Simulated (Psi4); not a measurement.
**C3H8Si (SMILES CC(C)[SiH]): BP86/cc-pVDZ (sweep point 1)**

Aim: the energy change on altering one bond length of C3H8Si at BP86/cc-pVDZ (sweep point 1), from 2 runs. Input form: a Python script.

Program for the calculation: Psi4 1.11.

## 1. Starting point

The species is C3H8Si (12 atoms), meant as a singlet with charge 0. As SMILES, `CC(C)[SiH]`. The shape is that of a PBE0-D4/def2-TZVP optimisation. This is one conformer, not always the lowest.

Bond lengths: C1–C2 1.513 Å, C2–C3 1.532 Å, C2–Si4 1.900 Å, C1–H5 1.093 Å, C1–H6 1.093 Å, C1–H7 1.096 Å, C2–H8 1.091 Å, C3–H9 1.089 Å, C3–H10 1.146 Å, C3–H11 1.090 Å, Si4–H12 1.529 Å. Some angles: C1–C2–C3 114.4°, C1–C2–Si4 122.7°, C3–C2–Si4 84.0°, C1–C2–H8 111.2°, C3–C2–H8 110.2°, Si4–C2–H8 111.4°, C2–C1–H5 111.1°, C2–C1–H6 110.7°, C2–C1–H7 112.0°, C2–C3–H9 112.0°.

## 2. The energy at BP86/cc-pVDZ (sweep point 1)

Input file job.py:

```python
import psi4

psi4.set_memory('1600 MB')
psi4.set_num_threads(1)
psi4.core.set_output_file('psi4.out', False)

geom = psi4.geometry("""
0 1
C     -0.253100     0.907000    -1.062800
C      0.097600    -0.436300    -0.460200
C      0.789900    -0.357500     0.904100
Si    -1.169000    -1.505700     0.467600
H     -0.840100     0.787500    -1.976500
H     -0.850600     1.498900    -0.364400
H      0.640200     1.486400    -1.322400
H      0.694200    -1.034400    -1.150400
H      0.750400     0.645900     1.325000
H      0.284700    -1.010900     1.698600
H      1.807500    -0.747500     0.908500
H     -1.874800    -0.288600     1.067000
symmetry c1
""")

options = {'basis': 'cc-pVDZ', 'puream': True, 'scf_type': 'pk', 'dft_radial_points': 99, 'dft_spherical_points': 590}
psi4.set_options(options)

result, w = psi4.energy("bp86", molecule=geom, return_wfn=True)
print('E =', round(result, 9))
```

The run is started by

```bash
$ python job.py
```

psi4.out:

```text
[...]
  Running in c1 symmetry.
[...]
  Nuclear repulsion =  159.990973078613564
[...]
  Multiplicity = 1
[...]
  Nalpha       = 20
  Nbeta        = 20
[...]
    Number of basis functions: 100
[...]
   @RKS iter   1:  -407.98667651869459    1.63083e-01   1.01458e-02 ADIIS/DIIS
[...]
   @RKS iter  10:  -408.57857238738245   -2.07687e-08   2.98667e-07 DIIS
[...]
    Orbital Energies [Eh]
    ---------------------
    Doubly Occupied:
       1A    -65.464545     2A     -9.946605     3A     -9.912979
       4A     -9.907518     5A     -5.052361     6A     -3.470132
       7A     -3.462033     8A     -3.458991     9A     -0.738248
      10A     -0.642551    11A     -0.535524    12A     -0.466432
      13A     -0.423550    14A     -0.376183    15A     -0.362162
      16A     -0.344166    17A     -0.323932    18A     -0.310910
      19A     -0.244156    20A     -0.187059
[...]
  @RKS Final Energy:  -408.57857238738245
   => Energetics <=
    Nuclear Repulsion Energy =            159.9909730786135640
    One-Electron Energy =                -877.2029157044978547
    Two-Electron Energy =                 348.7982797261447558
    DFT Exchange-Correlation Energy =     -40.1649094876429444
    Empirical Dispersion Energy =           0.0000000000000000
    VV10 Nonlocal Energy =                  0.0000000000000000
    Total Energy =                       -408.5785723873824509
[...]
 Multipole Moments:
 ------------------------------------------------------------------------------------
     Multipole            Electronic (a.u.)      Nuclear  (a.u.)        Total (a.u.)
 ------------------------------------------------------------------------------------
 L = 1.  Multiply by 2.5417464519 to convert [e a0] to [Debye]
 Dipole X            :         -2.4976748            3.1032795            0.6056047
 Dipole Y            :         -4.8678541            5.3365084            0.4686543
 Dipole Z            :          0.3475004           -0.4259612           -0.0784609
 Magnitude           :                                                    0.7697727
[...]
```

Standard output:

```text
E = -408.578572387
```

Wall time 56 s (1 thread of Intel Xeon Platinum 8259CL at 2.50GHz (Skylake/Cascade Lake), shared host); peak memory 0.89 GiB.

## 3. The distorted shape at the same level

Input file job.py:

```python
import psi4

psi4.set_memory(1600000000)
psi4.set_num_threads(1)
psi4.set_output_file('output.dat', False)

molecule = psi4.geometry("""
0 1
C     -0.533652     1.981609    -1.544866
C      0.097600    -0.436300    -0.460200
C      0.789900    -0.357500     0.904100
Si    -1.169000    -1.505700     0.467600
H     -1.120652     1.862109    -2.458566
H     -1.131152     2.573509    -0.846466
H      0.359648     2.561009    -1.804466
H      0.694200    -1.034400    -1.150400
H      0.750400     0.645900     1.325000
H      0.284700    -1.010900     1.698600
H      1.807500    -0.747500     0.908500
H     -1.874800    -0.288600     1.067000
symmetry c1
""")

psi4.set_options({
    'basis': 'cc-pVDZ',
    'puream': True,
    'scf_type': 'pk',
    'dft_radial_points': 99,
    'dft_spherical_points': 590,
})

result = psi4.energy('bp86')
print(f'bp86 energy: {result:.10f} Eh')
for k, v in sorted(psi4.core.scalar_variables().items()):
    print(f'{k:45s} {v:18.10f}')
```

The run is started by

```bash
$ python job.py
```

output.dat:

```text
[...]
  Running in c1 symmetry.
[...]
  Nuclear repulsion =  142.328841889915054
[...]
  Multiplicity = 1
[...]
  Nalpha       = 20
  Nbeta        = 20
[...]
    Number of basis functions: 100
[...]
   @RKS iter   1:  -407.32761749529635    3.27043e-01   1.29604e-02 ADIIS/DIIS
[...]
   @RKS iter  13:  -408.44068510189226   -2.74713e-08   4.30786e-07 DIIS
[...]
    Orbital Energies [Eh]
    ---------------------
    Doubly Occupied:
       1A    -65.476402     2A     -9.952468     3A     -9.941428
       4A     -9.928332     5A     -5.063837     6A     -3.481624
       7A     -3.473274     8A     -3.470902     9A     -0.722070
      10A     -0.601835    11A     -0.549652    12A     -0.464133
      13A     -0.409163    14A     -0.356280    15A     -0.345596
      16A     -0.340900    17A     -0.339403    18A     -0.254300
      19A     -0.230964    20A     -0.189716
[...]
  @RKS Final Energy:  -408.44068510189226
   => Energetics <=
    Nuclear Repulsion Energy =            142.3288418899150543
    One-Electron Energy =                -841.8067415182663353
    Two-Electron Energy =                 331.0043090059651831
    DFT Exchange-Correlation Energy =     -39.9670944795062155
    Empirical Dispersion Energy =           0.0000000000000000
    VV10 Nonlocal Energy =                  0.0000000000000000
    Total Energy =                       -408.4406851018922566
[...]
 Multipole Moments:
 ------------------------------------------------------------------------------------
     Multipole            Electronic (a.u.)      Nuclear  (a.u.)        Total (a.u.)
 ------------------------------------------------------------------------------------
 L = 1.  Multiply by 2.5417464519 to convert [e a0] to [Debye]
 Dipole X            :         -2.2788992            2.7543216            0.4754223
 Dipole Y            :         -6.4500835            6.6731352            0.2230517
 Dipole Z            :          1.2442258           -1.0255675            0.2186583
 Magnitude           :                                                    0.5688496
[...]
```

On the terminal:

```text
bp86 energy: -408.4406851019 Eh
CURRENT ENERGY                                   -408.4406851019
CURRENT REFERENCE ENERGY                         -408.4406851019
DD SOLVATION ENERGY                                 0.0000000000
DFT FUNCTIONAL TOTAL ENERGY                      -408.4406851019
DFT TOTAL ENERGY                                 -408.4406851019
DFT VV10 ENERGY                                     0.0000000000
DFT XC ENERGY                                     -39.9670944795
GRID ELECTRONS ALPHA                               20.0000023991
GRID ELECTRONS BETA                                20.0000023991
GRID ELECTRONS TOTAL                               40.0000047982
NUCLEAR REPULSION ENERGY                          142.3288418899
ONE-ELECTRON ENERGY                              -841.8067415183
PCM POLARIZATION ENERGY                             0.0000000000
PE ENERGY                                           0.0000000000
SCF ITERATION ENERGY                             -408.4406851019
SCF ITERATIONS                                     13.0000000000
SCF TOTAL ENERGY                                 -408.4406851019
TWO-ELECTRON ENERGY                               331.0043090060
XC GRID RADIAL POINTS                              99.0000000000
XC GRID SPHERICAL POINTS                          590.0000000000
XC GRID TOTAL POINTS                           661222.0000000000
```

Wall time 63 s (1 thread of Intel Xeon Platinum 8259CL at 2.50GHz (Skylake/Cascade Lake), shared host); peak memory 0.86 GiB.

## 4. Summary of results

Level: BP86/cc-pVDZ (sweep point 1).

| quantity | value |
| --- | --- |
| first shape: total energy | -408.57857 Eh |
| first shape: dipole moment | 1.96 D |
| first shape: HOMO energy | -5.09 eV |
| first shape: LUMO energy | -2.18 eV |
| first shape: HOMO–LUMO gap | 2.91 eV |
| distorted shape: total energy | -408.44069 Eh |
| distorted shape: dipole moment | 1.45 D |
| distorted shape: HOMO energy | -5.16 eV |
| distorted shape: LUMO energy | -3.24 eV |
| distorted shape: HOMO–LUMO gap | 1.93 eV |
| energy change with the C1–C2 bond stretched from 1.513 to 2.724 Å | 3.752 eV |

In words: One bond (distorted shape) is far stretched, which a spin-restricted single reference describes badly; a broken-symmetry solution may lie lower. With the C1–C2 bond stretched from 1.513 to 2.724 Å the energy rises by 3.75 eV (87 kcal/mol). The first shape isn't relaxed at this level, so the change isn't measured from a minimum. A restricted reference can't describe the breaking bond well at this length.
